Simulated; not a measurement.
# EuSiF: from a guess to a relaxed structure, part 2 of 2

Where does this trial cell of EuSiF go when cell and atoms are let free?

DFT PBE, scalar-relativistic, plane waves, PAW. Earlier steps stand in the parts before.

### Step 4. Final relaxation

The end of the coarse run is made exact in the group found at a tolerance of 0.06 Å and reduced to its primitive cell.

input.yaml reads:

```yaml
crystal:
  lattice:
    - [4.3002281111, 0.0, 0.0]
    - [0.0, 4.3002281111, 0.0]
    - [0.0, 0.0, 4.3567993831]
  atoms:
    - { symbol: Eu, position: [0.0, 0.0, 0.5], spin: 7.48 }
    - { symbol: Si, position: [0.5, 0.5, 0.5] }
    - { symbol: F, position: [0.5, 0.5, 0.0] }
basis:
  ecutwfc: 420
kpoints:
  mp_grid: { grid: [12, 12, 12] }
hamiltonian:
  xc: pbe
scf:
  occupations: { method: gaussian, width: 0.1 }
output:
  forces: true
  stress: true
  eigenvalues: true
  populations: true
  write_density: true
  write_potential: true
  elf: true
  volumetric_format: npy
magnetization:
  spin_polarized: true
relax:
  adjacent_minimum: "off"
  f_tol: 0.01
  max_steps: 80
  cell: { stress_tol: 0.05 }
```

Command:

```bash
dft run input.yaml --threads 1 --pin off --max-ram 2560MiB --backend cpu --events-out ev --progress --plain --runs-dir out
```

What it wrote:

```text
Warning: where an SCF of this run starts from atoms to list the orders of its open shells, Eu (site 0, from 0) starts with 6.32 μB on its 4f shell and 0.68 μB on its 5d shell, in the place of the 7.48 μB that the deck gives it: its open shells can hold no more by Hund's first rule. To start from spheres of the given moment, type scf.initial_density.shell_occupations: []
Warning: RAYON_NUM_THREADS=1 ignored (pool sized by the plan → 1); use --threads N
Eu: projections on atomic orbitals take those of the free atom [Kr 4d10] 4f7 5s2 5p6 5d0 6s2, of charge +0.00 (hamiltonian.pseudopotentials.projection_atoms); the dataset's partial waves leave at most 1.0e-3 of an orbital's norm unspanned inside its sphere
Engine: dft, x86_64-unknown-linux-gnu
Pseudopotentials: kind: paw
Pseudopotential: Eu, paw, valence charge 17, recommended cutoff 420 eV (normal), Eu.paw
Pseudopotential: Si, paw, valence charge 4, recommended cutoff 420 eV (normal), Si.paw
Pseudopotential: F, paw, valence charge 7, recommended cutoff 420 eV (normal), F.paw
Functional definition: PBE
  parameter kappa = 0.804
  parameter beta = 0.06672455060314922
  exchange = pbe_x(kappa = kappa, mu = beta*pi^2/3)
  correlation = pbe_c(beta = beta)
Crystal: 3 atoms, lattice volume = 80.566 Å³
Basis set: ecut = 420 eV, 1567 PW (Γ), exchange–correlation on 60×60×60 points (8 copies of the dense FFT grid, shifted against one another)
Bands: 22, of which v1, the nominal top of the filled ones, is band 14 counted from 1 (13 counted from 0)
Symmetry: 16 space group operations
Space group: P4/mmm (ITA 123), of the structure as read, at distance tolerance 4.3e-5 Å
Magnetic group: BNS 123.339 (UNI 999), of the structure as read, at distance tolerance 4.3e-5 Å
k-points: 196 of 1728
Non-local potential: Eu, projectors of the file, l = 0: 3, l = 1: 2, l = 2: 2, l = 3: 3
Non-local potential: Si, projectors of the file, l = 0: 2, l = 1: 2, l = 2: 2
Non-local potential: F, projectors of the file, l = 0: 2, l = 1: 2, l = 2: 1
PAW form: soft (Blöchl's): semilocal exchange-correlation on the pseudo side does not see the compensation charge
PAW one-centre angular grid: Eu, 590 points (default); XC on 64 Gauss nodes
PAW one-centre angular grid: Si, 110 points (default); XC on 64 Gauss nodes
PAW one-centre angular grid: F, 110 points (default); XC on 64 Gauss nodes
Initial density: superposition of atomic densities (chi_scale 0.1, normalization cell, long waves kept (reshape's long-wave potential 0.23 eV rms))
Starting moments: Σ|m| = 7.48 μB on 1 of 3 sites
Initial wavefunctions: pseudopotential atomic-orbital guess
Functional: x = pbe(κ = 0.804, μ = 0.2195149727645171), c = pbe(β = 0.06672455060314922)
SCF iter   1: F=—  HF=-10212.465192 eV  |F-HF|=—  |Δ(HF+E_count)|=         —  Δρ=8.59e-2 (↑8.59e-2 ↓7.18e-2)  dr2=2.10e1  dr2_m=6.48e-1  M=6.898 μB ∫|m|=6.991 μB  β_m=0.30  ethr=3.10e-3  ⟨swp⟩=5.9  Hψ=44140  notcnv=0
Mixer restart at iter 1: flushing history
preconditioner: auto → Kerker (q_TF=auto, 2.288 Å⁻¹)  [metal: Δε(μ)=0.002 eV  Ē_g=5.122 eV  σ=0.100 eV  W_gap=0.01  n_scr=18 (ndim 8)  ℏωp=17.6 eV  f_vac=0.000  D(μ)=6.45/eV (n_scr^D=80)]
spin=Collinear: Kerker preconditioning applied to the charge; magnetization (m = ρ↑ − ρ↓) channel mixes plain (no charge-response kernel on spin).
SCF iter   2: F=—  HF=-10210.631652 eV  |F-HF|=—  |Δ(HF+E_count)|=    1.83e0  Δρ=3.05e-2 (↑3.05e-2 ↓2.14e-2)  dr2=2.92e0  dr2_m=1.76e-1  M=6.723 μB ∫|m|=6.794 μB  β_m=0.32  ethr=3.10e-3  ⟨swp⟩=3.6  Hψ=23695  notcnv=0  defer=457
SCF iter   3: F=—  HF=-10210.511189 eV  |F-HF|=—  |Δ(HF+E_count)|=   1.20e-1  Δρ=2.18e-2 (↑2.18e-2 ↓1.53e-2)  dr2=2.04e0  dr2_m=8.09e-2  M=6.743 μB ∫|m|=6.811 μB  β_m=0.66  ethr=3.10e-3  ⟨swp⟩=2.1  Hψ=14231  notcnv=0  defer=390
SCF iter   4: F=—  HF=-10210.174965 eV  |F-HF|=—  |Δ(HF+E_count)|=   3.36e-1  Δρ=1.11e-2 (↑1.11e-2 ↓5.62e-3)  dr2=3.54e-1  dr2_m=1.58e-2  M=6.961 μB ∫|m|=6.978 μB  β_m=0.63  ethr=3.10e-3  ⟨swp⟩=3.3  Hψ=19412  notcnv=0  defer=399
SCF iter   5: F=—  HF=-10210.177245 eV  |F-HF|=—  |Δ(HF+E_count)|=   2.28e-3  Δρ=5.80e-3 (↑5.80e-3 ↓5.68e-3)  dr2=1.02e-1  dr2_m=5.42e-3  M=7.035 μB ∫|m|=7.037 μB  β_m=0.82  ethr=1.26e-3  ⟨swp⟩=3.5  Hψ=21646  notcnv=0  defer=229
SCF iter   6: F=—  HF=-10210.195653 eV  |F-HF|=—  |Δ(HF+E_count)|=   1.84e-2  Δρ=1.97e-3 (↑1.97e-3 ↓1.23e-3)  dr2=1.39e-2  dr2_m=7.08e-4  M=7.170 μB ∫|m|=7.170 μB  β_m=0.89  ethr=3.63e-4  ⟨swp⟩=3.1  Hψ=17876  notcnv=0  defer=221
SCF iter   7: F=—  HF=-10210.200279 eV  |F-HF|=—  |Δ(HF+E_count)|=         —  Δρ=1.40e-3 (↑1.40e-3 ↓7.14e-4)  dr2=1.60e-3  dr2_m=4.94e-4  M=7.262 μB ∫|m|=7.262 μB  β_m=0.89  ethr=4.97e-5  ⟨swp⟩=2.2  Hψ=17701  notcnv=0  defer=216
Mixer restart at iter 7: flushing history
SCF iter   8: F=—  HF=-10210.203741 eV  |F-HF|=—  |Δ(HF+E_count)|=   3.46e-3  Δρ=5.79e-4 (↑5.79e-4 ↓4.10e-4)  dr2=3.09e-4  dr2_m=1.28e-4  M=7.287 μB ∫|m|=7.288 μB  β_m=0.84  ethr=5.72e-6  ⟨swp⟩=2.1  Hψ=18059  notcnv=0  defer=214
SCF iter   9: F=—  HF=-10210.203906 eV  |F-HF|=—  |Δ(HF+E_count)|=   1.65e-4  Δρ=8.05e-4 (↑8.05e-4 ↓2.25e-4)  dr2=5.97e-4  dr2_m=1.27e-4  M=7.292 μB ∫|m|=7.293 μB  β_m=0.77  ethr=1.10e-6  ⟨swp⟩=2.0  Hψ=16270  notcnv=0  defer=216
SCF iter  10: F=—  HF=-10210.204502 eV  |F-HF|=—  |Δ(HF+E_count)|=   5.95e-4  Δρ=1.02e-4 (↑1.02e-4 ↓7.92e-5)  dr2=4.95e-5  dr2_m=1.01e-6  M=7.312 μB ∫|m|=7.313 μB  β_m=0.89  ethr=1.10e-6  ⟨swp⟩=2.0  Hψ=16248  notcnv=0  defer=216
SCF iter  11: F=—  HF=-10210.202604 eV  |F-HF|=—  |Δ(HF+E_count)|=   1.90e-3  Δρ=6.16e-5 (↑4.62e-5 ↓6.16e-5)  dr2=7.41e-6  dr2_m=9.84e-7  M=7.316 μB ∫|m|=7.317 μB  β_m=0.94  ethr=1.77e-7  ⟨swp⟩=2.0  Hψ=13778  notcnv=0  defer=216
SCF iter  12: F=—  HF=-10210.202610 eV  |F-HF|=—  |Δ(HF+E_count)|=   5.40e-6  Δρ=4.56e-5 (↑4.56e-5 ↓2.80e-5)  dr2=3.06e-6  dr2_m=3.13e-7  M=7.319 μB ∫|m|=7.320 μB  β_m=0.97  ethr=2.65e-8  ⟨swp⟩=2.0  Hψ=12344  notcnv=0  defer=216
SCF iter  13: F=—  HF=-10210.202611 eV  |F-HF|=—  |Δ(HF+E_count)|=   1.16e-6  Δρ=3.74e-5 (↑3.74e-5 ↓3.68e-5)  dr2=2.75e-6  dr2_m=4.28e-8  M=7.320 μB ∫|m|=7.321 μB  β_m=0.76  ethr=1.09e-8  ⟨swp⟩=2.0  Hψ=13760  notcnv=0  defer=216
SCF iter  14: F=—  HF=-10210.202610 eV  |F-HF|=—  |Δ(HF+E_count)|=   2.98e-7  Δρ=9.64e-6 (↑9.64e-6 ↓2.73e-6)  dr2=1.00e-7  dr2_m=1.71e-8  M=7.320 μB ∫|m|=7.321 μB  β_m=0.88  ethr=9.82e-9  ⟨swp⟩=2.0  Hψ=12180  notcnv=0  defer=216
SCF iter  15: F=—  HF=-10210.202611 eV  |F-HF|=—  |Δ(HF+E_count)|=   1.64e-7  Δρ=2.71e-6 (↑2.71e-6 ↓1.37e-6)  dr2=2.17e-8  dr2_m=7.86e-10  M=7.320 μB ∫|m|=7.321 μB  β_m=0.94  ethr=3.58e-10  ⟨swp⟩=2.0  Hψ=13778  notcnv=0  defer=216
SCF iter  16: F=-10210.202611 eV  HF=-10210.202611 eV  |F-HF|=7.17e-9  |Δ(HF+E_count)|=   5.84e-9  Δρ=2.37e-6 (↑2.37e-6 ↓7.35e-7)  dr2=8.43e-9  dr2_m=1.07e-9  M=7.321 μB ∫|m|=7.321 μB  ethr=7.76e-11  ⟨swp⟩=9.8  Hψ=55409  notcnv=0
SCF 1 converged in 16 iterations: F = -10210.202611 eV  dr2 = 8.43e-9
relax step   1: F+E_penalty+E_count = -10210.20261053 eV  Δ(F+E_penalty+E_count) = +0.000e0 eV  max|allowed force component| = 4.142e-30 eV/Å  Δτ_max = 0.0000 Å  P = +0.064 GPa  Ω = 80.566 Å³  (16 SCF iters, dr2 threshold 1.00e-7 eV, accepted)
[... 19 lines left out ...]
relax step   2: F+E_penalty+E_count = -10210.20256109 eV  Δ(F+E_penalty+E_count) = +4.944e-5 eV  max|allowed force component| = 1.315e-31 eV/Å  Δτ_max = 0.0000 Å  P = -0.067 GPa  Ω = 80.847 Å³  energy of the carried Pulay correction = -3.762e-4 eV  (10 SCF iters, dr2 threshold 1.11e-7 eV, accepted)
[... 13 lines left out ...]
relax step   3: F+E_penalty+E_count = -10210.20288651 eV  Δ(F+E_penalty+E_count) = -3.254e-4 eV  max|allowed force component| = 3.313e-29 eV/Å  Δτ_max = 0.0000 Å  P = -0.008 GPa  Ω = 80.674 Å³  energy of the carried Pulay correction = -2.076e-4 eV  (8 SCF iters, dr2 threshold 9.72e-8 eV, accepted)
[... 13 lines left out ...]
relax step   4: F+E_penalty+E_count = -10210.20311254 eV  Δ(F+E_penalty+E_count) = -2.260e-4 eV  max|allowed force component| = 6.626e-29 eV/Å  Δτ_max = 0.0000 Å  P = -0.003 GPa  Ω = 80.674 Å³  stress off target by 2.30e-2 GPa  SCF on the basis re-selected at this cell (its energy is not comparable with the rows above)  (8 SCF iters)
basis re-selected at this cell: Δ(F+E_penalty+E_count) = -2.260e-4 eV, ΔP = +0.005 GPa vs the last step (what re-selecting the basis moved, of the pressure what is left beyond the Pulay correction that the steps carried, after the strain that the cell walked since its last selection, with what the two solves' SCF thresholds leave and, on support functions, any second-order correction that the steps lacked; it is no measure of the basis error at this ecutwfc). This SCF's stress stands 2.30e-2 GPa from its target on what of the cell is left free (relax.cell.stress_tol is 5.00e-2 GPa) and its largest allowed force component is 6.63e-29 eV/Å (relax.f_tol is 1.00e-2 eV/Å): within both
SCF converged after 8 iterations
Magnetization: 7.3303 μB (17.6652 up, 10.3348 down)
Absolute magnetization: 7.3311 μB (∫|ρ↑−ρ↓|, with the PAW one-centre terms)
Spin contamination: 0.0195 ħ² per cell (⟨S²⟩ above its minimum at these occupations)
Per-site moments (μB) at R_I (Å): [(6.809595285646846, 1.2575798166442025), (0.05072137306743416, 0.8951002396196156), (0.025208471877776417, 0.8951002396196156)]
Free energy (F): -10210.203113 eV
Harris-Foulkes:  -10210.203113 eV  (|F-HF|=5.46e-12)
Internal energy: -10210.181847 eV  (E = F + TS)
E sigma→0 (E₀):  -10210.192480 eV
Entropy (-TS):   -0.021265 eV (-7.088 meV/atom)
Fermi energy:    6.564687 eV
--- Per-component energies (eV) ---
  E_band       = -109.993641
  E_kinetic    = 595.686551
  E_local      = -3030.324755  (includes V_loc(G=0)·N_el)
  E_nonlocal   = 571.857252
  E_hartree    = 1196.022807
  E_xc         = -311.532686
  E_vxc        = -350.728986  (∫ρ·V_xc dr)
  E_paw        = -7099.471039  (= ΣΔE_a)
  E_vpaw       = -288.531407  (= ΣTr[D̂ρ^β])
  E_aug_tail   = 0.002050  (compensation charges beyond the density's cutoff)
  E_ewald      = -2132.422028
  E_smearing   = -0.021265  (= −TS)
  E_closure    = 0.000000  (closes the sum)
  Σ components = -10210.203113   (vs F -10210.203113, Δ=0.00e0)
--- Forces (eV/Å), atoms counted from 1 ---
  atom   1  Eu    -0.00000000    -0.00000000     0.00000000
  atom   2  Si     0.00000000     0.00000000     0.00000000
  atom   3  F      0.00000000     0.00000000     0.00000000
  max |Σ_I F_I| component: 1.04e-28 eV/Å
--- Stress (GPa, compression-positive) ---
        0.006380       0.000000       0.000000
        0.000000       0.006380       0.000000
        0.000000       0.000000      -0.023008
  P = ⅓ Tr σ = -0.0034 GPa (-0.034 kbar)
--- Band table (eV; the first three rows and the last of 392) ---
  k-point 0 ↑: bands = ["-34.9510", "-17.3240", "-13.9499", "-13.5816", "-13.5816", "-0.3982", "-0.3907", "1.3172", "1.3172", "6.0155", "6.0155", "6.1550", "6.2014", "6.2014", "6.2031", "6.2034", "6.3475", "6.7351", "8.2347", "8.2347", "9.0644", "9.8671"]
  k-point 1 ↑: bands = ["-34.9508", "-17.3227", "-13.9547", "-13.5811", "-13.5811", "-0.9590", "0.2322", "1.3227", "1.3227", "6.0110", "6.0110", "6.1468", "6.2009", "6.2027", "6.2027", "6.2029", "6.4346", "6.7555", "8.2100", "8.2100", "9.0722", "9.8106"]
  k-point 2 ↑: bands = ["-34.9504", "-17.3193", "-13.9679", "-13.5799", "-13.5799", "-1.4441", "0.8993", "1.3378", "1.3378", "5.9983", "5.9983", "6.1339", "6.1956", "6.2012", "6.2063", "6.2063", "6.6565", "6.8118", "8.1436", "8.1436", "9.0935", "9.6658"]
  k-point 195 ↓: bands = ["-31.8408", "-17.2497", "-11.7126", "-11.3511", "-11.3511", "-1.9526", "1.2627", "1.2627", "3.6418", "6.3878", "6.3878", "8.5399", "8.5399", "8.8993", "10.5521", "10.8532", "10.8532", "10.9397", "10.9397", "10.9671", "11.0088", "11.2333"]
--- Relaxed structure (3 steps of the walk, 3 accepted, 1 SCFs on fresh bases) ---
  F+E_penalty+E_count = -10210.20311254 eV   max|allowed force component| = 6.626e-29 eV/Å   (the final SCF, on the basis selected at the relaxed cell)
  cell:  # Å, volume = 80.6735 Å³
    - [4.3114822605209735, 8.389315359986739e-35, 0.0]
    - [8.389315359986739e-35, 4.3114822605209735, 0.0]
    - [0.0, 0.0, 4.339879949670864]
  atoms:
    - { symbol: Eu, position: [2.4784302534893046e-37, 2.9158002982227116e-38, 0.49999999999999994] }
    - { symbol: Si, position: [0.49999999999999994, 0.49999999999999994, 0.49999999999999994] }
    - { symbol: F, position: [0.49999999999999994, 0.49999999999999994, 0.0] }
--- Löwdin populations: 3 sites ---
  site symbol       q [e]    m [muB]
     0     Eu     16.5122     7.0793
     1     Si      3.9067     0.2101
     2      F      7.4899     0.0259
  spilling = 0.003257 (of n_electrons = 28.000000)
```

It took 97 s on 1 thread of Intel Xeon 6975P-C (Granite Rapids), shared host; peak memory 0.83 GiB.

Step by step:

```csv
step,energy from step 1 (eV/cell),largest force component (eV/Å),pressure (GPa),volume (Å³)
1,0.0000,0.0000,0.06,80.57
2,0.0001,0.0000,-0.07,80.85
3,-0.0003,0.0000,-0.01,80.67
4,-0.0005,0.0000,0.00,80.67
```

Step 1 is the start. Step 4 repeats the geometry before it on a plane-wave basis chosen anew for that cell, so its energy need not be comparable with the rows above.

|  | before | after | change |
| --- | --- | --- | --- |
| a (Å) | 4.300 | 4.311 | +0.3 % |
| b (Å) | 4.300 | 4.311 | +0.3 % |
| c (Å) | 4.357 | 4.340 | -0.4 % |
| volume (Å³/atom) | 26.86 | 26.89 | +0.1 % |
| shortest distance (Å) | 2.178 | 2.170 | -0.4 % |
| space group (0.01 Å) | P4/mmm | P4/mmm | same |

Forces and stress were held to the start's 16 operations: a distortion of lower symmetry was not tested.

Per atom:

```csv
atom,moment in the atom's sphere (μB),Löwdin electrons
Eu1,6.81,16.51
Si2,0.05,3.91
F3,0.03,7.49
```

Density in a lattice plane of the grid's cell (edges 4.31 and 4.34 Å, at 0.500 of the third edge), which holds Si and F.

Values in e/Å³, 12 rows by 12 columns:
```
 0.01  0.01  0.03  0.14  0.71  3.41  6.73  3.41  0.71  0.14  0.03  0.01
 0.02  0.02  0.04  0.09  0.27  0.76  1.23  0.76  0.27  0.09  0.04  0.02
 0.03  0.04  0.06  0.10  0.17  0.28  0.34  0.28  0.17  0.10  0.06  0.04
 0.05  0.07  0.10  0.17  0.26  0.29  0.27  0.29  0.26  0.17  0.10  0.07
 0.07  0.09  0.16  0.28  0.38  0.27  0.15  0.27  0.38  0.28  0.16  0.09
 0.08  0.11  0.18  0.33  0.43  0.20  0.04  0.20  0.43  0.33  0.18  0.11
 0.07  0.09  0.16  0.28  0.38  0.27  0.15  0.27  0.38  0.28  0.16  0.09
 0.05  0.07  0.10  0.17  0.26  0.29  0.27  0.29  0.26  0.17  0.10  0.07
 0.03  0.04  0.06  0.10  0.17  0.28  0.34  0.28  0.17  0.10  0.06  0.04
 0.02  0.02  0.04  0.09  0.27  0.76  1.23  0.76  0.27  0.09  0.04  0.02
 0.01  0.01  0.03  0.14  0.71  3.41  6.73  3.41  0.71  0.14  0.03  0.01
 0.01  0.01  0.04  0.18  1.20  7.19 13.99  7.19  1.20  0.18  0.04  0.01
```
Columns run along the first of these edges and rows up along the second, over one cell in 12 and 12 even steps from the bottom left corner. Atoms in the plane (fractional): Si at (0.50, 0.50), F at (0.50, 0.00).

ELF in the same plane.

Ten even steps from '0' (0.01) to '9' (0.92):
```
000001468887678886410000
000001246888888864210000
000000124677877642100000
000000012345554321000000
112222222223332222222221
223445544333333344554432
234577777543334577777543
335689998643334689998653
345789999755555799998754
345789999756765799998754
345789999755555799998754
335689998643334689998653
234577777543334577777543
223445544333333344554432
112222222223332222222221
000000012345554321000000
000000124677877642100000
000001246888888864210000
000001468887678886410000
000002478886468887420000
```
Columns run along the first of these edges and rows up along the second, over one cell in 24 and 20 even steps from the bottom left corner. Atoms in the plane (fractional): Si at (0.50, 0.50), F at (0.50, 0.00).

Both are smooth fields of the valence electrons: close to the nuclei they are not physical.

Spin density (up less down) in a lattice plane of the grid's cell (edges 4.31 and 4.34 Å, at 0.500 of the third edge), which holds Si and F.

Values in e/Å³, 12 rows by 12 columns:
```
0.00 0.00 0.00 0.00 0.00 0.01 0.00 0.01 0.00 0.00 0.00 0.00
0.00 0.00 0.00 0.00 0.00 0.00 0.00 0.00 0.00 0.00 0.00 0.00
0.01 0.01 0.01 0.00 0.00 0.00 0.00 0.00 0.00 0.00 0.01 0.01
0.01 0.01 0.01 0.01 0.01 0.00 0.00 0.00 0.01 0.01 0.01 0.01
0.01 0.01 0.02 0.02 0.02 0.01 0.00 0.01 0.02 0.02 0.02 0.01
0.01 0.01 0.02 0.02 0.02 0.01 0.00 0.01 0.02 0.02 0.02 0.01
0.01 0.01 0.02 0.02 0.02 0.01 0.00 0.01 0.02 0.02 0.02 0.01
0.01 0.01 0.01 0.01 0.01 0.00 0.00 0.00 0.01 0.01 0.01 0.01
0.01 0.01 0.01 0.00 0.00 0.00 0.00 0.00 0.00 0.00 0.01 0.01
0.00 0.00 0.00 0.00 0.00 0.00 0.00 0.00 0.00 0.00 0.00 0.00
0.00 0.00 0.00 0.00 0.00 0.01 0.00 0.01 0.00 0.00 0.00 0.00
0.00 0.00 0.00 0.00 0.01 0.05 0.07 0.05 0.01 0.00 0.00 0.00
```
Columns run along the first of these edges and rows up along the second, over one cell in 12 and 12 even steps from the bottom left corner. Atoms in the plane (fractional): Si at (0.50, 0.50), F at (0.50, 0.00).

Outside the cores ELF peaks at 0.93 beside Si, off the lines to its neighbours, 1.0 Å from Si; 0.82 in the shell around F, 0.6 Å from F.

### Step 5. Variant: chi_scale 0.0

input.yaml reads:

```yaml
crystal:
  lattice:
    - [4.3114822605, 0.0, 0.0]
    - [0.0, 4.3114822605, 0.0]
    - [0.0, 0.0, 4.3398799497]
  atoms:
    - { symbol: Eu, position: [0.0, 0.0, 0.5], spin: 7.48 }
    - { symbol: Si, position: [0.5, 0.5, 0.5] }
    - { symbol: F, position: [0.5, 0.5, 0.0] }
basis:
  ecutwfc: 420
kpoints:
  mp_grid: { grid: [12, 12, 12] }
hamiltonian:
  xc: pbe
scf:
  occupations: { method: gaussian, width: 0.1 }
  initial_density: { chi_scale: 0.0 }
output:
  forces: true
  eigenvalues: true
  stress: true
magnetization:
  spin_polarized: true
```

Command:

```bash
dft run input.yaml --threads 1 --pin off --max-ram 2560MiB --backend cpu --events-out ev --progress --plain --runs-dir out
```

What it wrote, cut to the lines that bear on the results:

```text
Warning: where an SCF of this run starts from atoms to list the orders of its open shells, Eu (site 0, from 0) starts with 6.32 μB on its 4f shell and 0.68 μB on its 5d shell, in the place of the 7.48 μB that the deck gives it: its open shells can hold no more by Hund's first rule. To [...]
Warning: RAYON_NUM_THREADS=1 ignored (pool sized by the plan → 1); use --threads N
[...]
[... 5 set-up lines as earlier in the session ...]
[...]
Crystal: 3 atoms, lattice volume = 80.674 Å³
Basis set: ecut = 420 eV, 1567 PW (Γ), exchange–correlation on 60×60×60 points (8 copies of the dense FFT grid, shifted against one another)
Bands: 22, of which v1, the nominal top of the filled ones, is band 14 counted from 1 (13 counted from 0)
[... 1 set-up line as earlier in the session ...]
[...]
SCF converged after 16 iterations
Magnetization: 7.3303 μB (17.6652 up, 10.3348 down)
Absolute magnetization: 7.3311 μB (∫|ρ↑−ρ↓|, with the PAW one-centre terms)
Spin contamination: 0.0195 ħ² per cell (⟨S²⟩ above its minimum at these occupations)
Per-site moments (μB) at R_I (Å): [(6.809619484593439, 1.2575798166380852), (0.05071607251906483, 0.8951002396256251), (0.025207627015328922, 0.8951002396256251)]
Free energy (F): -10210.203113 eV
[...]
E sigma→0 (E₀):  -10210.192480 eV
Entropy (-TS):   -0.021264 eV (-7.088 meV/atom)
Fermi energy:    6.564680 eV
[...]
--- Forces (eV/Å), atoms counted from 1 ---
  atom   1  Eu     0.00000000     0.00000000     0.00000000
  atom   2  Si     0.00000000     0.00000000     0.00000000
  atom   3  F      0.00000000     0.00000000     0.00000000
[...]
--- Stress (GPa, compression-positive) ---
        0.006673       0.000000       0.000000
        0.000000       0.006673       0.000000
        0.000000       0.000000      -0.023140
  P = ⅓ Tr σ = -0.0033 GPa (-0.033 kbar)
--- Band table (eV; the first three rows and the last of 392) ---
[... band rows left out ...]
[...]
```

Wall time 34 s (1 thread of Intel Xeon 6975P-C (Granite Rapids), shared host); peak memory 0.83 GiB.

```csv
run,ending,energy change,pressure (GPa),gap (eV),abs. moment (μB),force (eV/Å),cycles,time
step 4,converged,0,0.0,0.00,7.33,0.00,-,97 s
variant,converged,0.0 meV/atom,0.0,0.00,7.33,0.00,16,34 s
```

Same state: the changed start leaves the energy within 0.5 meV/atom.

### Step 6. Summary of results

This closing draws on all 2 parts. Changes of volume or cell count from the first structure of part 1.

```
                                                              quantity                                                                      value
                                symmetry at the end (tolerance 0.05 Å)                                               space group P4/mmm (No. 123)
                                                     conventional cell  a = 4.311 Å, b = 4.311 Å, c = 4.340 Å, α = 90.00°, β = 90.00°, γ = 90.00°
                                                                volume                                                              26.89 Å³/atom
energy over the elements (uncorrected; H, N, O, F and Cl as molecules)                                                              -0.77 eV/atom
                                                       gap on the mesh                                                               none (metal)
                                                          total moment                                                               7.33 μB/cell
```

What this shows: The space group P4/mmm (No. 123) is kept, and the volume per atom grows by 28.1 % from the first guess. A negative formation energy is needed for stability but isn't enough; other structures and compounds were not set against it here. No finished test with a distortion of lower symmetry is shown, so the end may be a saddle point. Spin-orbit coupling is left out for Eu. The open f shell has no Hubbard U here, which places its levels poorly. Other magnetic orders were not searched.
